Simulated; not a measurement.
# Sr2Cd: one candidate structure, part 2 of 2

Where does Sr2Cd go from the start given, Li2Pt type (P6/mmm, No. 191)?

DFT PBE, scalar-relativistic, plane waves, PAW. Earlier steps stand in the parts before.

### 4 The relaxation

Contents of input.yaml:

```yaml
crystal:
  lattice:
    - [5.9846285597, 0.0, 0.0]
    - [-2.9923142799, 5.1828403649, 0.0]
    - [0.0, 0.0, 3.5674087153]
  atoms:
    - { symbol: Sr, position: [0.3333333333, 0.6666666667, 0.5] }
    - { symbol: Sr, position: [0.6666666667, 0.3333333333, 0.5] }
    - { symbol: Cd, position: [0.0, 0.0, 0.0] }
basis:
  ecutwfc: 420
kpoints:
  mp_grid: { grid: [12, 12, 14] }
hamiltonian:
  xc: pbe
scf:
  occupations: { method: gaussian, width: 0.1 }
output:
  forces: true
  stress: true
  eigenvalues: true
relax:
  adjacent_minimum: "off"
  f_tol: 0.01
  max_steps: 80
  cell: { stress_tol: 0.05 }
```

On the command line:

```console
> dft run input.yaml --threads 1 --pin off --max-ram 2560MiB --backend cpu --events-out ev --progress --plain --runs-dir out
```

The program printed:

```text
Warning: RAYON_NUM_THREADS=1 ignored (pool sized by the plan → 1); use --threads N
Engine: dft, aarch64-unknown-linux-gnu
Pseudopotentials: kind: paw
Pseudopotential: Sr, paw, valence charge 10, recommended cutoff 420 eV (normal), Sr.paw
Pseudopotential: Cd, paw, valence charge 20, recommended cutoff 420 eV (normal), Cd.paw
Functional definition: PBE
  parameter kappa = 0.804
  parameter beta = 0.06672455060314922
  exchange = pbe_x(kappa = kappa, mu = beta*pi^2/3)
  correlation = pbe_c(beta = beta)
Crystal: 3 atoms, lattice volume = 110.652 Å³
Basis set: ecut = 420 eV, 2129 PW (Γ), exchange–correlation on 90×90×48 points (8 copies of the dense FFT grid, shifted against one another)
Bands: 24, of which v1, the nominal top of the filled ones, is band 20 counted from 1 (19 counted from 0)
Symmetry: 24 space group operations
Space group: P6/mmm (ITA 191), of the structure as read, at distance tolerance 4.8e-5 Å
k-points: 152 of 2016
Non-local potential: Sr, projectors of the file, l = 0: 3, l = 1: 2, l = 2: 2
Non-local potential: Cd, projectors of the file, l = 0: 3, l = 1: 2, l = 2: 2, l = 3: 1
PAW form: soft (Blöchl's): semilocal exchange-correlation on the pseudo side does not see the compensation charge
PAW one-centre angular grid: Sr, 110 points (default); XC on 64 Gauss nodes
PAW one-centre angular grid: Cd, 590 points (default); XC on 64 Gauss nodes
Initial density: superposition of atomic densities (neutral atoms: chi_scale 0, normalization atom), corrected by the library's trained network
Initial wavefunctions: pseudopotential atomic-orbital guess
Functional: x = pbe(κ = 0.804, μ = 0.2195149727645171), c = pbe(β = 0.06672455060314922)
SCF iter   1: F=—  HF=-15342.683997 eV  |F-HF|=—  |Δ(HF+E_count)|=         —  Δρ=1.17e-3  dr2=1.58e-3  ethr=1.77e-3  ⟨swp⟩=7.6  Hψ=18692  notcnv=0
preconditioner: auto → Kerker (q_TF=auto, 2.303 Å⁻¹)  [metal: Δε(μ)=0.006 eV  Ē_g=12.466 eV  σ=0.100 eV  W_gap=0.04  n_scr=26 (ndim 8)  ℏωp=18.7 eV  f_vac=0.000  D(μ)=3.21/eV (n_scr^D=26)]
SCF iter   2: F=—  HF=-15342.687008 eV  |F-HF|=—  |Δ(HF+E_count)|=   3.01e-3  Δρ=7.18e-4  dr2=7.49e-4  ethr=3.94e-6  ⟨swp⟩=3.1  Hψ=9156  notcnv=0
SCF iter   3: F=—  HF=-15342.687216 eV  |F-HF|=—  |Δ(HF+E_count)|=   2.08e-4  Δρ=1.91e-4  dr2=5.09e-5  ethr=1.87e-6  ⟨swp⟩=2.0  Hψ=5766  notcnv=0
SCF iter   4: F=—  HF=-15342.687222 eV  |F-HF|=—  |Δ(HF+E_count)|=   5.59e-6  Δρ=7.22e-5  dr2=4.31e-6  ethr=1.27e-7  ⟨swp⟩=2.1  Hψ=5110  notcnv=0
SCF iter   5: F=—  HF=-15342.687224 eV  |F-HF|=—  |Δ(HF+E_count)|=   2.53e-6  Δρ=3.18e-5  dr2=1.04e-6  ethr=1.08e-8  ⟨swp⟩=2.0  Hψ=6536  notcnv=0
SCF iter   6: F=-15342.687224 eV  HF=-15342.687224 eV  |F-HF|=1.31e-8  |Δ(HF+E_count)|=   5.62e-8  Δρ=6.05e-6  dr2=6.24e-8  ethr=2.50e-10  ⟨swp⟩=4.9  Hψ=18920  notcnv=0
SCF 1 converged in 6 iterations: F = -15342.687224 eV  dr2 = 6.24e-8
relax step   1: F+E_penalty+E_count = -15342.68722408 eV  Δ(F+E_penalty+E_count) = +0.000e0 eV  max|allowed force component| = 2.776e-17 eV/Å  Δτ_max = 0.0000 Å  P = +0.191 GPa  Ω = 110.652 Å³  (6 SCF iters, dr2 threshold 1.00e-7 eV, accepted)
Crystal: 3 atoms, lattice volume = 111.292 Å³
Basis set: ecut = 420 eV, 2125 PW (Γ), exchange–correlation on 90×90×48 points (8 copies of the dense FFT grid, shifted against one another)
Initial density: handed on by an earlier stage of this run
Initial wavefunctions: those handed on with the density
iter 1 solved again at ethr=2.64e-6 eV; its pass at ethr=3.10e-3 eV (dr2=1.06e-3 eV) is discarded
SCF iter   1: F=—  HF=-15342.693900 eV  |F-HF|=—  |Δ(HF+E_count)|=         —  Δρ=5.68e-4  dr2=1.02e-3  ethr=2.64e-6  ⟨swp⟩=3.0  Hψ=22894  notcnv=0
preconditioner: auto → Kerker (q_TF=auto, 2.301 Å⁻¹)  [metal: Δε(μ)=0.007 eV  Ē_g=7.066 eV  σ=0.100 eV  W_gap=0.04  n_scr=26 (ndim 8)  ℏωp=14.1 eV  f_vac=0.000  D(μ)=3.03/eV (n_scr^D=26)]
SCF iter   2: F=—  HF=-15342.693753 eV  |F-HF|=—  |Δ(HF+E_count)|=   1.48e-4  Δρ=3.55e-4  dr2=4.17e-4  ethr=2.56e-6  ⟨swp⟩=1.3  Hψ=3720  notcnv=0
SCF iter   3: F=—  HF=-15342.693648 eV  |F-HF|=—  |Δ(HF+E_count)|=   1.04e-4  Δρ=9.53e-5  dr2=1.43e-5  ethr=1.04e-6  ⟨swp⟩=2.0  Hψ=4112  notcnv=0
SCF iter   4: F=—  HF=-15342.693654 eV  |F-HF|=—  |Δ(HF+E_count)|=   5.18e-6  Δρ=3.62e-5  dr2=1.41e-6  ethr=3.57e-8  ⟨swp⟩=2.0  Hψ=6553  notcnv=0
SCF iter   5: F=-15342.693654 eV  HF=-15342.693654 eV  |F-HF|=8.11e-8  |Δ(HF+E_count)|=   1.03e-9  Δρ=1.52e-5  dr2=1.53e-7  ethr=7.50e-10  ⟨swp⟩=7.1  Hψ=18271  notcnv=0
SCF 2 converged in 5 iterations: F = -15342.693654 eV  dr2 = 1.53e-7
relax step   2: F+E_penalty+E_count = -15342.69365350 eV  Δ(F+E_penalty+E_count) = -6.429e-3 eV  max|allowed force component| = 7.016e-17 eV/Å  Δτ_max = 0.0000 Å  P = +0.117 GPa  Ω = 111.292 Å³  energy of the carried Pulay correction = -6.089e-5 eV  (5 SCF iters, dr2 threshold 3.00e-7 eV, accepted)
Crystal: 3 atoms, lattice volume = 111.874 Å³
Basis set: ecut = 420 eV, 2137 PW (Γ), exchange–correlation on 90×90×48 points (8 copies of the dense FFT grid, shifted against one another)
iter 1 solved again at ethr=1.07e-6 eV; its pass at ethr=3.10e-3 eV (dr2=4.27e-4 eV) is discarded
SCF iter   1: F=—  HF=-15342.694502 eV  |F-HF|=—  |Δ(HF+E_count)|=         —  Δρ=3.58e-4  dr2=4.55e-4  ethr=1.07e-6  ⟨swp⟩=3.0  Hψ=22450  notcnv=0
preconditioner: auto → Kerker (q_TF=auto, 2.299 Å⁻¹)  [metal: Δε(μ)=0.009 eV  Ē_g=7.056 eV  σ=0.100 eV  W_gap=0.05  n_scr=26 (ndim 8)  ℏωp=14.0 eV  f_vac=0.000  D(μ)=2.94/eV (n_scr^D=26)]
SCF iter   2: F=—  HF=-15342.694429 eV  |F-HF|=—  |Δ(HF+E_count)|=   7.25e-5  Δρ=2.04e-4  dr2=1.66e-4  ethr=1.07e-6  ⟨swp⟩=1.6  Hψ=3808  notcnv=0
SCF iter   3: F=—  HF=-15342.694414 eV  |F-HF|=—  |Δ(HF+E_count)|=   1.56e-5  Δρ=9.57e-5  dr2=1.74e-5  ethr=4.16e-7  ⟨swp⟩=2.0  Hψ=4099  notcnv=0
SCF iter   4: F=—  HF=-15342.694409 eV  |F-HF|=—  |Δ(HF+E_count)|=   5.01e-6  Δρ=2.21e-5  dr2=6.38e-7  ethr=4.36e-8  ⟨swp⟩=2.0  Hψ=6542  notcnv=0
SCF iter   5: F=-15342.694408 eV  HF=-15342.694408 eV  |F-HF|=4.00e-9  |Δ(HF+E_count)|=   6.65e-8  Δρ=6.89e-6  dr2=3.68e-8  ethr=7.50e-10  ⟨swp⟩=7.0  Hψ=17656  notcnv=0
SCF 3 converged in 5 iterations: F = -15342.694408 eV  dr2 = 3.68e-8
relax step   3: F+E_penalty+E_count = -15342.69440849 eV  Δ(F+E_penalty+E_count) = -7.550e-4 eV  max|allowed force component| = 7.556e-17 eV/Å  Δτ_max = 0.0000 Å  P = +0.040 GPa  Ω = 111.874 Å³  energy of the carried Pulay correction = -1.160e-4 eV  (5 SCF iters, dr2 threshold 3.00e-7 eV, accepted)
Crystal: 3 atoms, lattice volume = 112.064 Å³
iter 1 solved again at ethr=5.23e-8 eV; its pass at ethr=3.10e-3 eV (dr2=2.09e-5 eV) is discarded
SCF iter   1: F=—  HF=-15342.694406 eV  |F-HF|=—  |Δ(HF+E_count)|=         —  Δρ=9.93e-5  dr2=2.93e-5  ethr=5.23e-8  ⟨swp⟩=2.9  Hψ=22152  notcnv=0
preconditioner: auto → Kerker (q_TF=auto, 2.298 Å⁻¹)  [metal: Δε(μ)=0.011 eV  Ē_g=7.041 eV  σ=0.100 eV  W_gap=0.06  n_scr=26 (ndim 8)  ℏωp=14.0 eV  f_vac=0.000  D(μ)=2.92/eV (n_scr^D=26)]
SCF iter   2: F=—  HF=-15342.694435 eV  |F-HF|=—  |Δ(HF+E_count)|=   2.92e-5  Δρ=4.53e-5  dr2=9.01e-6  ethr=5.23e-8  ⟨swp⟩=2.0  Hψ=4690  notcnv=0
SCF iter   3: F=—  HF=-15342.694425 eV  |F-HF|=—  |Δ(HF+E_count)|=   9.76e-6  Δρ=1.58e-5  dr2=1.16e-6  ethr=2.25e-8  ⟨swp⟩=2.0  Hψ=4097  notcnv=0
SCF iter   4: F=—  HF=-15342.694429 eV  |F-HF|=—  |Δ(HF+E_count)|=   3.45e-6  Δρ=4.90e-6  dr2=3.35e-8  ethr=2.90e-9  ⟨swp⟩=2.0  Hψ=4887  notcnv=0
SCF iter   5: F=-15342.694429 eV  HF=-15342.694429 eV  |F-HF|=1.23e-9  |Δ(HF+E_count)|=   3.65e-9  Δρ=1.88e-6  dr2=3.47e-9  ethr=1.77e-11  ⟨swp⟩=5.4  Hψ=14498  notcnv=0
SCF 4 converged in 5 iterations: F = -15342.694429 eV  dr2 = 3.47e-9
relax step   4: F+E_penalty+E_count = -15342.69442856 eV  Δ(F+E_penalty+E_count) = -2.007e-5 eV  max|allowed force component| = 3.701e-17 eV/Å  Δτ_max = 0.0000 Å  P = +0.015 GPa  Ω = 112.064 Å³  energy of the carried Pulay correction = -1.339e-4 eV  (5 SCF iters, dr2 threshold 7.09e-9 eV, accepted)
Basis set: ecut = 420 eV, 2137 PW (Γ), exchange–correlation on 80×80×50 points (8 copies of the dense FFT grid, shifted against one another)
Initial wavefunctions: pseudopotential atomic-orbital guess (no wavefunctions were taken with the density)
iter 1 solved again at ethr=9.15e-8 eV; its pass at ethr=3.10e-3 eV (dr2=3.66e-5 eV) is discarded
SCF iter   1: F=—  HF=-15342.694544 eV  |F-HF|=—  |Δ(HF+E_count)|=         —  Δρ=2.35e-5  dr2=1.01e-7  ethr=9.15e-8  ⟨swp⟩=5.0  Hψ=33012  notcnv=0
preconditioner: auto → Kerker (q_TF=auto, 2.298 Å⁻¹)  [metal: Δε(μ)=0.011 eV  Ē_g=7.035 eV  σ=0.100 eV  W_gap=0.06  n_scr=26 (ndim 8)  ℏωp=14.0 eV  f_vac=0.000  D(μ)=2.92/eV (n_scr^D=26)]
SCF iter   2: F=—  HF=-15342.694557 eV  |F-HF|=—  |Δ(HF+E_count)|=   1.32e-5  Δρ=1.18e-5  dr2=2.85e-8  ethr=2.52e-10  ⟨swp⟩=2.1  Hψ=6597  notcnv=0
SCF iter   3: F=—  HF=-15342.694557 eV  |F-HF|=—  |Δ(HF+E_count)|=   5.43e-8  Δρ=1.82e-6  dr2=8.67e-10  ethr=7.14e-11  ⟨swp⟩=2.0  Hψ=4926  notcnv=0
SCF iter   4: F=—  HF=-15342.694557 eV  |F-HF|=—  |Δ(HF+E_count)|=   1.04e-9  Δρ=2.77e-7  dr2=9.09e-11  ethr=2.17e-12  ⟨swp⟩=2.0  Hψ=6440  notcnv=0
SCF iter   5: F=-15342.694557 eV  HF=-15342.694557 eV  |F-HF|=3.64e-12  |Δ(HF+E_count)|=  2.18e-11  Δρ=7.32e-8  dr2=9.47e-12  ethr=1.00e-12  ⟨swp⟩=8.0  Hψ=19514  notcnv=0
SCF 5 converged in 5 iterations: F = -15342.694557 eV  dr2 = 9.47e-12
relax step   5: F+E_penalty+E_count = -15342.69455723 eV  Δ(F+E_penalty+E_count) = -1.287e-4 eV  max|allowed force component| = 3.701e-17 eV/Å  Δτ_max = 0.0000 Å  P = +0.015 GPa  Ω = 112.064 Å³  stress off target by 2.04e-2 GPa  SCF on the basis re-selected at this cell (its energy is not comparable with the rows above)  (5 SCF iters)
basis re-selected at this cell: Δ(F+E_penalty+E_count) = -1.287e-4 eV, ΔP = -0.001 GPa vs the last step (what re-selecting the basis moved, of the pressure what is left beyond the Pulay correction that the steps carried, after the strain that the cell walked since its last selection, with what the two solves' SCF thresholds leave and, on support functions, any second-order correction that the steps lacked; it is no measure of the basis error at this ecutwfc). The dense FFT grid was sized anew with the basis: this SCF ran on 40×40×25 points, the steps before it on 45×45×24, so part of this shift can come from that change (see relax.cell in the input reference). This SCF's stress stands 2.04e-2 GPa from its target on what of the cell is left free (relax.cell.stress_tol is 5.00e-2 GPa) and its largest allowed force component is 3.70e-17 eV/Å (relax.f_tol is 1.00e-2 eV/Å): within both
SCF converged after 5 iterations
Free energy (F): -15342.694557 eV
Harris-Foulkes:  -15342.694557 eV  (|F-HF|=3.64e-12)
Internal energy: -15342.679975 eV  (E = F + TS)
E sigma→0 (E₀):  -15342.687266 eV
Entropy (-TS):   -0.014582 eV (-4.861 meV/atom)
Fermi energy:    7.754594 eV
--- Per-component energies (eV) ---
  E_band       = -730.201879
  E_kinetic    = 991.204324
  E_local      = -5529.847388  (includes V_loc(G=0)·N_el)
  E_nonlocal   = 436.464092
  E_hartree    = 2267.109840
  E_xc         = -521.177652
  E_vxc        = -542.786967  (∫ρ·V_xc dr)
  E_paw        = -9471.291384  (= ΣΔE_a)
  E_vpaw       = -619.455625  (= ΣTr[D̂ρ^β])
  E_aug_tail   = 0.000011  (compensation charges beyond the density's cutoff)
  E_ewald      = -3515.141817
  E_smearing   = -0.014582  (= −TS)
  E_closure    = -0.000000  (closes the sum)
  Σ components = -15342.694557   (vs F -15342.694557, Δ=0.00e0)
--- Forces (eV/Å), atoms counted from 1 ---
  atom   1  Sr     0.00000000     0.00000000     0.00000000
  atom   2  Sr    -0.00000000    -0.00000000    -0.00000000
  atom   3  Cd    -0.00000000    -0.00000000     0.00000000
  max |Σ_I F_I| component: 1.16e-17 eV/Å
--- Stress (GPa, compression-positive) ---
        0.020385       0.000000       0.000000
        0.000000       0.020385       0.000000
        0.000000       0.000000       0.002752
  P = ⅓ Tr σ = 0.0145 GPa (0.145 kbar)
--- Band table (eV; the first three rows and the last of 152) ---
  k-point 0: bands = ["-94.5116", "-55.5726", "-55.5450", "-55.5450", "-28.6077", "-28.5054", "-10.8705", "-10.8705", "-10.3869", "-10.3869", "-10.3477", "-10.2378", "-0.4947", "-0.3242", "-0.3242", "-0.2757", "-0.2757", "2.8044", "7.5300", "7.5300", "7.9270", "8.9141", "9.3786", "9.3786"]
  k-point 1: bands = ["-94.5116", "-55.5727", "-55.5450", "-55.5450", "-28.6059", "-28.5037", "-10.8674", "-10.8674", "-10.3847", "-10.3847", "-10.3728", "-10.2599", "-0.4796", "-0.3239", "-0.3239", "-0.2831", "-0.2831", "2.8738", "7.5787", "7.5787", "8.0310", "9.0573", "9.3340", "9.3340"]
  k-point 2: bands = ["-94.5116", "-55.5730", "-55.5450", "-55.5450", "-28.6008", "-28.4990", "-10.8587", "-10.8587", "-10.4422", "-10.3784", "-10.3784", "-10.3211", "-0.4374", "-0.3229", "-0.3229", "-0.3038", "-0.3038", "3.0794", "7.7216", "7.7216", "8.3229", "9.1905", "9.1905", "9.4795"]
  k-point 151: bands = ["-94.5116", "-55.5746", "-55.5449", "-55.5449", "-28.5214", "-28.5214", "-10.8690", "-10.7457", "-10.7457", "-10.5782", "-10.5782", "-10.2748", "-0.4208", "-0.4208", "-0.3046", "-0.3046", "-0.1959", "5.4989", "7.2237", "7.5023", "7.5023", "9.0741", "9.0741", "9.8569"]
--- Relaxed structure (4 steps of the walk, 4 accepted, 1 SCFs on fresh bases) ---
  F+E_penalty+E_count = -15342.69455723 eV   max|allowed force component| = 3.701e-17 eV/Å   (the final SCF, on the basis selected at the relaxed cell)
  cell:  # Å, volume = 112.0642 Å³
    - [5.964613956805828, 2.877091654916344e-11, 1.797247798476705e-18]
    - [-2.9823069784278307, 5.16550721034668, -8.986238992458594e-19]
    - [1.0713308931188945e-18, 6.6785292873978655e-34, 3.6372374701369776]
  atoms:
    - { symbol: Sr, position: [0.3333333333333333, 0.6666666666666666, 0.5] }
    - { symbol: Sr, position: [0.6666666666666667, 0.33333333333333337, 0.5] }
    - { symbol: Cd, position: [-4.719271812188514e-35, 3.612752387809463e-35, -4.636507688359277e-69] }
```

Run time: 100 s. Hardware: 1 thread of Arm Neoverse V1, shared host; peak memory 0.58 GiB.

The steps of the relaxation:

```csv
step,energy from step 1 (eV/cell),largest force component (eV/Å),pressure (GPa),volume (Å³)
1,0.0000,0.0000,0.19,110.65
2,-0.0064,0.0000,0.12,111.29
3,-0.0072,0.0000,0.04,111.87
4,-0.0072,0.0000,0.02,112.06
5,-0.0073,0.0000,0.01,112.06
```

Step 1 is the start. Step 5 repeats the geometry before it on a plane-wave basis chosen anew for that cell, so its energy need not be comparable with the rows above.

|  | before | after | change |
| --- | --- | --- | --- |
| a (Å) | 5.985 | 5.965 | -0.3 % |
| b (Å) | 5.985 | 5.965 | -0.3 % |
| c (Å) | 3.567 | 3.637 | +2.0 % |
| volume (Å³/atom) | 36.88 | 37.35 | +1.3 % |
| shortest distance (Å) | 3.455 | 3.444 | -0.3 % |
| space group (0.01 Å) | P6/mmm | P6/mmm | same |

Forces and stress were held to the start's 24 operations: a distortion of lower symmetry was not tested.

### 5 Results

The summary covers parts 1 to 2. Changes of volume or cell count from the first structure of part 1.

Formation energies count from the elements, computed with the same settings in runs not shown here.

| quantity | value |
| --- | --- |
| cell | a = 5.965 Å, b = 5.965 Å, c = 3.637 Å, α = 90.00°, β = 90.00°, γ = 120.00° |
| space group | P6/mmm (No. 191) |
| volume | 37.35 Å³/atom |
| gap on the mesh | none (metal) |
| formation energy from the elements | +0.069 eV/atom |

In words: The space group stayed P6/mmm, and from the first guess the volume went from 30.01 to 37.35 Å³/atom. The formation energy of +0.07 eV/atom is positive, so the elements lie lower than this structure; another structure of the compound can lie lower.
